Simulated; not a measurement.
# Mn2Ga2S5 (P-3m1): which magnetic order lies lowest

Program: an electronic-structure code. Level of theory: DFT PBE+U (U_eff = 3.9 eV on Mn 3d), scalar-relativistic, plane waves, PAW. These are calculated values, not measurements.

The runs add the D3(BJ) dispersion term to the functional named.

**1. The structure to begin with**

Symmetry: P-3m1, No. 164, trigonal system. Conventional cell: a = 3.710 Å, b = 3.710 Å, c = 15.230 Å, α = 90.00°, β = 90.00°, γ = 120.00°. Around Mn (site symmetry 3m) lie 6 S at 2.53 to 2.63 Å. Around Ga (site symmetry 3m) lie 4 S at 2.20 to 2.37 Å. Around S (site symmetry -3m) lie 6 Mn at 2.63 Å. S (site symmetry 3m) has 1 Ga at 2.20 Å and 3 Mn at 2.53 Å as nearest neighbours. S (site symmetry 3m) is surrounded by 3 Ga at 2.37 Å.

Structure file:

```xyz
9
Lattice="3.7098 0.0000 0.0000 -1.8549 3.2128 0.0000 0.0000 0.0000 15.2296" Properties=species:S:1:pos:R:3 pbc="T T T"
Mn    0.0000    2.1418    6.0898
Mn    1.8549    1.0709    9.1398
Ga    0.0000    2.1418   12.6880
Ga    1.8549    1.0709    2.5416
S     0.0000    0.0000    7.6148
S     0.0000    2.1418   10.4904
S     1.8549    1.0709    4.7391
S     0.0000    2.1418    1.5379
S     1.8549    1.0709   13.6917
```

This cell comes from an earlier session at PBE+U (U_eff = 3.9 eV on Mn 3d): 20.168 Å³/atom at -0.04 GPa, on a 6×6×1 mesh.

**2. Coarse mesh, to find the state of the open shells**

input.yaml reads:

```yaml
crystal:
  lattice:
    - [3.7097715981, 0.0, 0.0]
    - [-1.8548857991, 3.2127564461, 0.0]
    - [0.0, 0.0, 15.2295731341]
  atoms:
    - { symbol: Mn, position: [0.3333333333, 0.6666666667, 0.3998662557], spin: 5.0 }
    - { symbol: Mn, position: [0.6666666667, 0.3333333333, 0.6001337443], spin: -5.0 }
    - { symbol: Ga, position: [0.3333333333, 0.6666666667, 0.8331165013] }
    - { symbol: Ga, position: [0.6666666667, 0.3333333333, 0.1668834987] }
    - { symbol: S, position: [0.0, 0.0, 0.5] }
    - { symbol: S, position: [0.3333333333, 0.6666666667, 0.6888193736] }
    - { symbol: S, position: [0.6666666667, 0.3333333333, 0.3111806264] }
    - { symbol: S, position: [0.3333333333, 0.6666666667, 0.1009793724] }
    - { symbol: S, position: [0.6666666667, 0.3333333333, 0.8990206276] }
basis:
  ecutwfc: 300
  ecutrho_ratio: 4
kpoints:
  mp_grid: { grid: [4, 4, 1] }
hamiltonian:
  xc: pbe
  hubbard: { sites: [{ species: Mn, l: d, u_eff: 3.9 }] }
  dispersion: d3bj
scf:
  occupations: { method: gaussian, width: 0.05 }
output:
  forces: true
  stress: true
  eigenvalues: true
  populations: true
  hubbard: { sites: [{ species: Mn, l: d }] }
magnetization:
  spin_polarized: true
```

On the command line:

```
$ dft run input.yaml --threads 4 --pin off --max-ram 10240MiB --backend cpu --events-out ev --progress --plain --runs-dir out
```

**Question.** How long does this run take on 4 threads of Intel Xeon Platinum 8488C (Sapphire Rapids), shared host, and how much memory does it need?

About 3.1 s, with a peak of 0.56 GiB.
